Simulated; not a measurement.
**LiF (element-swapped structure): how the settings move a single-point run**

How sensitive is a single-point run of LiF (element-swapped structure) to its settings? A reference run comes first, then four runs with altered input.

Method: reference: DFT PBE, plane waves, PAW, scalar-relativistic, no spin polarisation.

## 1. The starting structure

The structure is cubic, space group Fm-3m (No. 225). The conventional cell has a = 4.478 Å, b = 4.478 Å, c = 4.478 Å, α = 90.00°, β = 90.00°, γ = 90.00°. Li (site symmetry m-3m) is surrounded by 6 F at 2.24 Å. Around F (site symmetry m-3m) lie 6 Li at 2.24 Å.

As a file:

```xyz
2
Lattice="0.0000 2.2392 2.2392 2.2392 0.0000 2.2392 2.2392 2.2392 0.0000" Properties=species:S:1:pos:R:3 pbc="T T T"
Li    0.0000    0.0000    0.0000
F     2.2392    2.2392    2.2392
```

## 2. Reference

Input file input.yaml:

```yaml
crystal:
  lattice:
    - [0.0, 2.239202, 2.239202]
    - [2.239202, 0.0, 2.239202]
    - [2.239202, 2.239202, 0.0]
  atoms:
    - { symbol: Li, position: [0.0, 0.0, 0.0] }
    - { symbol: F, position: [0.5, 0.5, 0.5] }
  symmetry: { tolerance: 0.0003 }
kpoints:
  mp_grid: { grid: [7, 7, 7], shift: [0, 0, 0] }
magnetization:
  spin_polarized: false
scf:
  occupations: { method: fermi_dirac }
hamiltonian:
  pseudopotentials: { kind: paw }
  xc: pbe
basis:
  ecutwfc: 420
output:
  forces: true
  stress: true
  eigenvalues: true
```

Started as:

```bash
> dft run input.yaml --threads 1 --pin off --max-ram 2560MiB --backend cpu --events-out ev --progress --plain --runs-dir out
```

## 3. Variant: lower_state_search full

input.yaml, as its differences from that of step 2:

```diff
@@ -15,2 +15,3 @@
   occupations: { method: fermi_dirac }
+  lower_state_search: full
 hamiltonian:
```

## 4. Variant: xc revpbe

input.yaml, as its differences from that of step 2:

```diff
@@ -17,3 +17,3 @@
   pseudopotentials: { kind: paw }
-  xc: pbe
+  xc: revpbe
 basis:
@@ -24 +24,5 @@
   eigenvalues: true
+  write_density: true
+  write_potential: true
+  elf: true
+  volumetric_format: npy
```

## 5. Variant: starting moments, spin_polarized true

input.yaml, as its differences from that of step 2:

```diff
@@ -6,4 +6,4 @@
   atoms:
-    - { symbol: Li, position: [0.0, 0.0, 0.0] }
-    - { symbol: F, position: [0.5, 0.5, 0.5] }
+    - { symbol: Li, position: [0.0, 0.0, 0.0], spin: 0.2 }
+    - { symbol: F, position: [0.5, 0.5, 0.5], spin: 0.2 }
   symmetry: { tolerance: 0.0003 }
@@ -12,3 +12,3 @@
 magnetization:
-  spin_polarized: false
+  spin_polarized: true
 scf:
```

## 6. Changed: xc lda

input.yaml, as its differences from that of step 2:

```diff
@@ -17,3 +17,3 @@
   pseudopotentials: { kind: paw }
-  xc: pbe
+  xc: lda
 basis:
@@ -24 +24,5 @@
   eigenvalues: true
+  write_density: true
+  write_potential: true
+  elf: true
+  volumetric_format: npy
```

Before running it: what results should come out? Wanted: for each run, ending; energy change; pressure; gap; force.

As calculated:

```
                                     run     ending   energy change  pressure (GPa)  gap (eV)  force (eV/Å)  cycles    time
                               reference  converged               0           -10.7      6.76          0.00       6  0.55 s
              1: lower_state_search full  converged    0.0 meV/atom           -10.7      6.76          0.00      13    12 s
                            2: xc revpbe  converged  not comparable            -8.5      6.99          0.00       6  0.72 s
3: starting moments, spin_polarized true  converged    0.0 meV/atom           -10.7      6.76          0.00      13   1.3 s
                               4: xc lda  converged  not comparable           -14.9      6.52          0.00       6  0.73 s
```

Times don't compare one to one where runs were asked for different outputs or read a saved state (see the inputs); cycles may leave out searches for a lower state.

Residual by cycle in the longest SCF loop of each run; runs are numbered as in the table. The quantity is the density residual dr2, in eV.

```
cycle  reference    run 1    run 2    run 3    run 4
    1     5.2e-4  9.1e-11  0.00734    0.356   0.0517
    2     1.9e-4  3.6e-11  0.00219    0.133  0.00426
    3     5.0e-5  1.3e-11   8.5e-5   0.0249   1.5e-4
    4     1.4e-7  4.5e-14   1.2e-5   4.2e-4   1.5e-6
    5     3.6e-9  1.1e-13   8.3e-7   1.5e-4   2.8e-8
    6    4.4e-12  3.0e-14   2.2e-8   4.6e-7  4.1e-11
    8          -        -        -   8.5e-8        -
    9          -        -        -  5.6e-10        -
   10          -        -        -   7.8e-9        -
   11          -        -        -   7.2e-8        -
   12          -        -        -   3.3e-9        -
   13          -        -        -  9.4e-11        -
```

What this shows: Of the converged runs whose energies compare with the reference's, none moves it noticeably. The pressure spans -14.9 to -8.5 GPa over the reference and the converged variants. The gap spans 6.52 to 6.99 eV over the reference and the converged variants.

Caveats on the reference run: the structure is made up and not relaxed.

These are semilocal Kohn-Sham gaps, which aren't the measured quantity. Such gaps usually fall short of the measured ones.

Run times: 5 timed runs behind this (inputs of 2 atoms) took 0.55 to 12 s of wall time each (median 0.73 s), on one thread of Arm Neoverse V1. The hosts were shared with other jobs. The program was a development build.
